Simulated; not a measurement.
Consider vertical energies of changing the electron count of CH8AlNSi, SMILES [CH3][Al]([NH2])[SiH3] (Python API).

`ip_ch8alnsi.py`
```python
'''Vertical ionisation energy of CH8AlNSi.'''

import dft


def energy(molecule, charge=0, unpaired=0):
    calc = molecule.calculation().basis(gaussian='cc-pVTZ').functional('cam_b3lyp')
    if charge:
        calc = calc.charge(charge)
    if unpaired:
        calc = calc.spin('collinear', total=unpaired)
    return calc.run().report['free_energy_ev']

geometry_ang = [
    ('C', (-1.055, 1.6991, 0.0025)),
    ('Al', (-0.084, 0.0743, 0.3572)),
    ('N', (0.1512, -0.5059, 2.1432)),
    ('Si', (0.8807, -1.1666, -1.4343)),
    ('H', (-1.9854, 1.4961, -0.6524)),
    ('H', (-1.438, 2.2071, 0.9479)),
    ('H', (-0.4268, 2.466, -0.544)),
    ('H', (-0.167, -1.4574, 2.2124)),
    ('H', (1.2196, -0.5674, 2.3417)),
    ('H', (1.7479, -0.3408, -2.1706)),
    ('H', (-0.298, -1.6154, -2.2881)),
    ('H', (1.5317, -2.3443, -0.8815)),
]
mol = dft.Crystal.molecule()
for symbol, xyz in geometry_ang:
    mol = mol.atom(symbol, xyz)

# delta-SCF style differences, no relaxation
parent = energy(mol, 0, 0)
cation = energy(mol, 1, 1)
print(f'E(N)   = {parent:.5f} eV')
print(f'E(N-1) = {cation:.5f} eV  (1 unpaired)')
print(f'vertical ionisation energy {cation - parent:.3f} eV')
```

What does it cost to change the electron count at this fixed geometry?

At this unrelaxed geometry removing an electron costs 8.62 eV.

The run itself:

```console
$ python ip_ch8alnsi.py
E(N)   = -17132.65805 eV
E(N-1) = -17124.03406 eV  (1 unpaired)
vertical ionisation energy 8.624 eV
```

Total energies depend on the basis set; only differences at equal settings carry meaning. The geometry is a force-field or estimated start, not a minimum of this method, and the basis set is short of its limit. All parts are taken at fixed geometry, without zero-point energy. At an unrelaxed start these energies can be a whole eV from those at the minimum, and a small affinity can change sign. It ran for 35 s on 1 thread of Arm Neoverse V2 (shared host), peak memory 0.94 GiB.
